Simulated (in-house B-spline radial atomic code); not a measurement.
# Rf²⁰⁺: excited configurations

How much energy does it take to promote electrons of Rf²⁰⁺ to other shells? Each configuration is solved by itself and compared with the reference.

The numbers are computed with in-house B-spline radial atomic code version 1 (Dirac-Hartree-Fock, average of configuration, Fermi nucleus, basis-set limit), except any that are marked as measured or tabulated.

**1. Starting point**

- element: rutherfordium (Z = 104)
- charge: +20
- electrons: 84
- configuration: [Xe] 4f14 5d10 5f4 6s2
- Hamiltonian: Dirac-Coulomb
- nucleus: Fermi, rms radius 5.953 fm

Outer shells as boxes (Hund's rule):

[Xe] 4f14 5d10 5f4 6s2
```
[Xe] core
4f [↑↓][↑↓][↑↓][↑↓][↑↓][↑↓][↑↓]
5d [↑↓][↑↓][↑↓][↑↓][↑↓]
5f [↑ ][↑ ][↑ ][↑ ][  ][  ][  ]
6s [↑↓]
```

The boxes draw the filling by Hund's rule, which heavy ions in jj coupling don't follow; these runs average over all states of the configuration.

The configuration is taken from the isoelectronic series, and need not be the lowest at this charge.

The run's settings:

```ini
Z = 104
electrons = 84.0
configuration = [Xe] 4f14 5d10 5f4 6s2
hamiltonian = dirac
method = hf
spin_polarised = False
nucleus = fermi
rms_radius = 5.953235317554127
mass_number = 267
atomic_mass = 267.121787
speed_of_light = 137.035999084
```

This reference run was done before. Its total energy is -38558.678635 hartree, and its levels are (the highest eight at most):

```tsv
orbital	occupation	energy (eV)	<r> (bohr)
5s1/2	2	-1007.75	0.5212
5p1/2	2	-911.57	0.5335
5p3/2	4	-776.57	0.6037
5d3/2	4	-630.51	0.6366
5d5/2	6	-609.18	0.6579
6s1/2	2	-459.82	0.9662
5f5/2	1.71429	-443.24	0.7308
5f7/2	2.28571	-438.88	0.7409
```

**2. Run with [Xe] 4f14 5d9 5f4 6s2 8s1**

Settings: those of step 1 with these lines changed.

```diff
@@ -2,3 +2,3 @@
 electrons = 84.0
-configuration = [Xe] 4f14 5d10 5f4 6s2
+configuration = [Xe] 4f14 5d9 5f4 6s2 8s1
 hamiltonian = dirac
```

From the run's result record (rounded, not every field):

```text
{
  "status": "converged",
  "iterations": 9,
  "energy [hartree]": {"total": -38542.894434, "kinetic": 51137.8731328, "nuclear": -101672.965004, "coulomb": 12555.0979021, "exact_exchange": -562.900465013},
  "breit [hartree]": {"gaunt": 66.33426, "retardation": -6.856143, "frequency_dependence": -1.815464},
  "qed [hartree]": {"self_energy": 59.29512, "uehling": -18.24916, "wichmann_kroll": 1.096687},
  "recoil [hartree]": 0.0417366,
  "total_with_corrections [hartree]": -38443.0474012,
  "orbitals [hartree, bohr; first row names the columns]": [
    ["name", "occ", "eps", "<r>"],
    ["1s1/2", 2.0, -5827.0462, 0.011244],
    ["2s1/2", 2.0, -1165.6807, 0.046239],
    ["2p1/2", 2.0, -1129.1686, 0.036682],
    ["2p3/2", 4.0, -864.67709, 0.048657],
    ["3s1/2", 2.0, -322.35156, 0.12129],
    ["3p1/2", 2.0, -305.48092, 0.11307],
    ["3p3/2", 4.0, -242.0794, 0.13434],
    ["3d3/2", 4.0, -216.25405, 0.11516],
    ["3d5/2", 6.0, -204.55557, 0.12117],
    ["4s1/2", 2.0, -102.61023, 0.26069],
    ["4p1/2", 2.0, -94.629824, 0.25727],
    ["4p3/2", 4.0, -76.855126, 0.29589],
    ["4d3/2", 4.0, -64.439862, 0.28881],
    ["4d5/2", 6.0, -61.34216, 0.29975],
    ["5s1/2", 2.0, -37.814117, 0.51958],
    ["5p1/2", 2.0, -34.25061, 0.53155],
    ["5p3/2", 4.0, -29.240318, 0.60098],
    ["4f5/2", 6.0, -45.01511, 0.28044],
    ["4f7/2", 8.0, -44.143908, 0.28555],
    ["5d3/2", 3.6, -23.89656, 0.63212],
    ["5d5/2", 5.4, -23.101887, 0.65282],
    ["5f5/2", 1.7143, -16.936461, 0.72122],
    ["5f7/2", 2.2857, -16.769902, 0.73096],
    ["6s1/2", 2.0, -17.412871, 0.95531],
    ["8s1/2", 1.0, -6.8510361, 2.3265]
  ],
  "sum_r [bohr^k]": {"-1": 978.0499, "1": 29.16824, "2": 20.81569},
  "energy_minus_base [hartree]": 15.7842009,
  "energy_minus_base_with_corrections [hartree]": 15.7794936
}
```

It took 1.6 s on 1 thread, shared host.

energy_minus_base is the energy less that of the reference run.

**3. Run with [Xe] 4f14 5d9 5f4 6s2 10p1**

Settings: those of step 2 with these lines changed.

```diff
@@ -2,3 +2,3 @@
 electrons = 84.0
-configuration = [Xe] 4f14 5d9 5f4 6s2 8s1
+configuration = [Xe] 4f14 5d9 5f4 6s2 10p1
 hamiltonian = dirac
```

From the record:

```text
{
  "status": "converged",
  "iterations": 9,
  "energy [hartree]": {"total": -38539.5065636, "kinetic": 51133.2404424, "nuclear": -101645.81578, "coulomb": 12535.9081751, "exact_exchange": -562.839401341},
  "breit [hartree]": {"gaunt": 66.33164, "retardation": -6.855854, "frequency_dependence": -1.815716},
  "qed [hartree]": {"self_energy": 59.28998, "uehling": -18.2474, "wichmann_kroll": 1.096592},
  "recoil [hartree]": 0.04173026,
  "total_with_corrections [hartree]": -38439.6655876,
  "orbitals [hartree, bohr; first row names the columns]": [
    ["name", "occ", "eps", "<r>"],
    ["1s1/2", 2.0, -5827.2909, 0.011244],
    ["2s1/2", 2.0, -1165.9193, 0.046239],
    ["2p1/2", 2.0, -1129.4097, 0.036682],
    ["2p3/2", 4.0, -864.91696, 0.048657],
    ["3s1/2", 2.0, -322.58634, 0.12129],
    ["3p1/2", 2.0, -305.71777, 0.11307],
    ["3p3/2", 4.0, -242.31555, 0.13434],
    ["3d3/2", 4.0, -216.49083, 0.11515],
    ["3d5/2", 6.0, -204.79216, 0.12117],
    ["4s1/2", 2.0, -102.84083, 0.26069],
    ["4p1/2", 2.0, -94.862655, 0.25726],
    ["4p3/2", 4.0, -77.086816, 0.29587],
    ["4d3/2", 4.0, -64.671949, 0.2888],
    ["4d5/2", 6.0, -61.573934, 0.29974],
    ["5s1/2", 2.0, -38.036184, 0.51957],
    ["5p1/2", 2.0, -34.475115, 0.53145],
    ["5p3/2", 4.0, -29.462175, 0.60081],
    ["4f5/2", 6.0, -45.24749, 0.28042],
    ["4f7/2", 8.0, -44.376157, 0.28553],
    ["5d3/2", 3.6, -24.117547, 0.63188],
    ["5d5/2", 5.4, -23.32207, 0.65255],
    ["5f5/2", 1.7143, -17.154484, 0.72063],
    ["5f7/2", 2.2857, -16.987543, 0.73035],
    ["6s1/2", 2.0, -17.615402, 0.95497],
    ["10p1/2", 0.33333, -3.5722815, 4.3846],
    ["10p3/2", 0.66667, -3.4080429, 4.5972]
  ],
  "sum_r [bohr^k]": {"-1": 977.7888, "1": 31.36134, "2": 37.59883},
  "energy_minus_base [hartree]": 19.1720713,
  "energy_minus_base_with_corrections [hartree]": 19.1613072
}
```

Run time: 1.7 s. Hardware: 1 thread, shared host.

**4. Run with [Xe] 4f14 5d9 5f4 6s2 10d1**

Settings: those of step 3 with these lines changed.

```diff
@@ -2,3 +2,3 @@
 electrons = 84.0
-configuration = [Xe] 4f14 5d9 5f4 6s2 10p1
+configuration = [Xe] 4f14 5d9 5f4 6s2 10d1
 hamiltonian = dirac
```

From the record:

```text
{
  "status": "converged",
  "iterations": 9,
  "energy [hartree]": {"total": -38539.1739736, "kinetic": 51132.6838638, "nuclear": -101643.410395, "coulomb": 12534.3881636, "exact_exchange": -562.835605815},
  "breit [hartree]": {"gaunt": 66.33033, "retardation": -6.855679, "frequency_dependence": -1.815595},
  "qed [hartree]": {"self_energy": 59.28959, "uehling": -18.24733, "wichmann_kroll": 1.096587},
  "recoil [hartree]": 0.0417301,
  "total_with_corrections [hartree]": -38439.3343487,
  "orbitals [hartree, bohr; first row names the columns]": [
    ["name", "occ", "eps", "<r>"],
    ["1s1/2", 2.0, -5827.3125, 0.011244],
    ["2s1/2", 2.0, -1165.9377, 0.046239],
    ["2p1/2", 2.0, -1129.4285, 0.036682],
    ["2p3/2", 4.0, -864.93521, 0.048657],
    ["3s1/2", 2.0, -322.60425, 0.12129],
    ["3p1/2", 2.0, -305.73556, 0.11307],
    ["3p3/2", 4.0, -242.33342, 0.13434],
    ["3d3/2", 4.0, -216.50889, 0.11515],
    ["3d5/2", 6.0, -204.81024, 0.12117],
    ["4s1/2", 2.0, -102.85885, 0.26069],
    ["4p1/2", 2.0, -94.880658, 0.25726],
    ["4p3/2", 4.0, -77.104786, 0.29588],
    ["4d3/2", 4.0, -64.690408, 0.2888],
    ["4d5/2", 6.0, -61.592398, 0.29974],
    ["5s1/2", 2.0, -38.054189, 0.51957],
    ["5p1/2", 2.0, -34.493184, 0.53146],
    ["5p3/2", 4.0, -29.480091, 0.60082],
    ["4f5/2", 6.0, -45.265826, 0.28042],
    ["4f7/2", 8.0, -44.394504, 0.28553],
    ["5d3/2", 3.6, -24.135942, 0.63187],
    ["5d5/2", 5.4, -23.340452, 0.65254],
    ["5f5/2", 1.7143, -17.172663, 0.72062],
    ["5f7/2", 2.2857, -17.005718, 0.73033],
    ["6s1/2", 2.0, -17.632812, 0.95497],
    ["10d3/2", 0.4, -3.149588, 4.8851],
    ["10d5/2", 0.6, -3.117264, 4.937]
  ],
  "sum_r [bohr^k]": {"-1": 977.7657, "1": 31.75107, "2": 41.75234},
  "energy_minus_base [hartree]": 19.5046613,
  "energy_minus_base_with_corrections [hartree]": 19.4925461
}
```

Wall time 4.2 s (1 thread, shared host).

**5. Run with [Xe] 4f14 5d9 5f4 6s2 8g1**

Settings: those of step 4 with these lines changed.

```diff
@@ -2,3 +2,3 @@
 electrons = 84.0
-configuration = [Xe] 4f14 5d9 5f4 6s2 10d1
+configuration = [Xe] 4f14 5d9 5f4 6s2 8g1
 hamiltonian = dirac
```

From the record:

```text
{
  "status": "converged",
  "iterations": 9,
  "energy [hartree]": {"total": -38539.9103625, "kinetic": 51133.3189881, "nuclear": -101653.674066, "coulomb": 12543.2937261, "exact_exchange": -562.849011021},
  "breit [hartree]": {"gaunt": 66.32858, "retardation": -6.855423, "frequency_dependence": -1.81558},
  "qed [hartree]": {"self_energy": 59.28944, "uehling": -18.24731, "wichmann_kroll": 1.096585},
  "recoil [hartree]": 0.04173068,
  "total_with_corrections [hartree]": -38440.0723378,
  "orbitals [hartree, bohr; first row names the columns]": [
    ["name", "occ", "eps", "<r>"],
    ["1s1/2", 2.0, -5827.2135, 0.011244],
    ["2s1/2", 2.0, -1165.8369, 0.046239],
    ["2p1/2", 2.0, -1129.3283, 0.036682],
    ["2p3/2", 4.0, -864.83418, 0.048657],
    ["3s1/2", 2.0, -322.49789, 0.12129],
    ["3p1/2", 2.0, -305.62978, 0.11307],
    ["3p3/2", 4.0, -242.22623, 0.13434],
    ["3d3/2", 4.0, -216.40293, 0.11515],
    ["3d5/2", 6.0, -204.70386, 0.12117],
    ["4s1/2", 2.0, -102.74631, 0.26069],
    ["4p1/2", 2.0, -94.768321, 0.25726],
    ["4p3/2", 4.0, -76.992149, 0.29588],
    ["4d3/2", 4.0, -64.578067, 0.2888],
    ["4d5/2", 6.0, -61.479996, 0.29974],
    ["5s1/2", 2.0, -37.945285, 0.51965],
    ["5p1/2", 2.0, -34.38483, 0.53155],
    ["5p3/2", 4.0, -29.374357, 0.60096],
    ["4f5/2", 6.0, -45.154352, 0.28042],
    ["4f7/2", 8.0, -44.282964, 0.28554],
    ["5d3/2", 3.6, -24.03145, 0.63207],
    ["5d5/2", 5.4, -23.236616, 0.65276],
    ["5f5/2", 1.7143, -17.071365, 0.72106],
    ["5f7/2", 2.2857, -16.904711, 0.73079],
    ["6s1/2", 2.0, -17.538224, 0.95553],
    ["8g7/2", 0.44444, -3.8689253, 3.5701],
    ["8g9/2", 0.55556, -3.8652152, 3.5742]
  ],
  "sum_r [bohr^k]": {"-1": 977.8643, "1": 30.41305, "2": 29.3473},
  "energy_minus_base [hartree]": 18.7682724,
  "energy_minus_base_with_corrections [hartree]": 18.754557
}
```

Wall time 1.8 s (1 thread, shared host).

**6. [Xe] 4f14 5d9 5f4 6s2 9s1**

Settings: those of step 5 with these lines changed.

```diff
@@ -2,3 +2,3 @@
 electrons = 84.0
-configuration = [Xe] 4f14 5d9 5f4 6s2 8g1
+configuration = [Xe] 4f14 5d9 5f4 6s2 9s1
 hamiltonian = dirac
```

From the record:

```text
{
  "status": "converged",
  "iterations": 9,
  "energy [hartree]": {"total": -38540.9786421, "kinetic": 51135.3857629, "nuclear": -101657.884991, "coulomb": 12544.3823056, "exact_exchange": -562.861719882},
  "breit [hartree]": {"gaunt": 66.33237, "retardation": -6.855897, "frequency_dependence": -1.815518},
  "qed [hartree]": {"self_energy": 59.293, "uehling": -18.24847, "wichmann_kroll": 1.096649},
  "recoil [hartree]": 0.04173373,
  "total_with_corrections [hartree]": -38441.1347697,
  "orbitals [hartree, bohr; first row names the columns]": [
    ["name", "occ", "eps", "<r>"],
    ["1s1/2", 2.0, -5827.1844, 0.011244],
    ["2s1/2", 2.0, -1165.8152, 0.046239],
    ["2p1/2", 2.0, -1129.3042, 0.036682],
    ["2p3/2", 4.0, -864.81191, 0.048657],
    ["3s1/2", 2.0, -322.48333, 0.12129],
    ["3p1/2", 2.0, -305.61355, 0.11307],
    ["3p3/2", 4.0, -242.21157, 0.13434],
    ["3d3/2", 4.0, -216.38672, 0.11515],
    ["3d5/2", 6.0, -204.68811, 0.12117],
    ["4s1/2", 2.0, -102.73928, 0.26069],
    ["4p1/2", 2.0, -94.759761, 0.25726],
    ["4p3/2", 4.0, -76.984354, 0.29588],
    ["4d3/2", 4.0, -64.569431, 0.28881],
    ["4d5/2", 6.0, -61.471533, 0.29974],
    ["5s1/2", 2.0, -37.937738, 0.51956],
    ["5p1/2", 2.0, -34.375204, 0.5315],
    ["5p3/2", 4.0, -29.363287, 0.60088],
    ["4f5/2", 6.0, -45.144869, 0.28042],
    ["4f7/2", 8.0, -44.273586, 0.28554],
    ["5d3/2", 3.6, -24.019083, 0.63197],
    ["5d5/2", 5.4, -23.223916, 0.65265],
    ["5f5/2", 1.7143, -17.057119, 0.72085],
    ["5f7/2", 2.2857, -16.890324, 0.73057],
    ["6s1/2", 2.0, -17.523957, 0.95505],
    ["9s1/2", 1.0, -4.9349632, 3.2143]
  ],
  "sum_r [bohr^k]": {"-1": 977.9049, "1": 30.0517, "2": 26.27582},
  "energy_minus_base [hartree]": 17.6999928,
  "energy_minus_base_with_corrections [hartree]": 17.6921251
}
```

Run time: 1.5 s. Hardware: 1 thread, shared host.

**7. The excitation energies**

| net move | configuration | energy above the reference (eV) | with Breit, QED, recoil (eV) | largest <r> (bohr) |
| --- | --- | --- | --- | --- |
| 5d → 8s | [Xe] 4f14 5d9 5f4 6s2 8s1 | 429.51 | 429.38 | 2.33 |
| 5d → 9s | [Xe] 4f14 5d9 5f4 6s2 9s1 | 481.64 | 481.43 | 3.21 |
| 5d → 8g | [Xe] 4f14 5d9 5f4 6s2 8g1 | 510.71 | 510.34 | 3.57 |
| 5d → 10p | [Xe] 4f14 5d9 5f4 6s2 10p1 | 521.70 | 521.41 | 4.60 |
| 5d → 10d | [Xe] 4f14 5d9 5f4 6s2 10d1 | 530.75 | 530.42 | 4.94 |

Quantum defects of the promoted electron, δ = n − ζ/√(−2ε) with ζ = 21 and ε its orbital energy in hartree:

| promotion | δ |
| --- | --- |
| 5d → 8s | 2.327 |
| 5d → 9s | 2.316 |
| 5d → 8g | 0.449 |
| 5d → 10p | 2.020 |
| 5d → 10d | 1.607 |

What this shows: At the bottom stands 5d → 8s (429.51 eV), at the top 5d → 10d (530.75 eV). 4 of them lie more than 2 % above the ionisation threshold that Koopmans' theorem gives (438.88 eV), where such states can decay by emitting an electron. Two partly filled shells share a symmetry and can mix in the average, which may lower the energy, for: 5d → 10d. These are averages over configurations, without correlation, not spectroscopic levels.
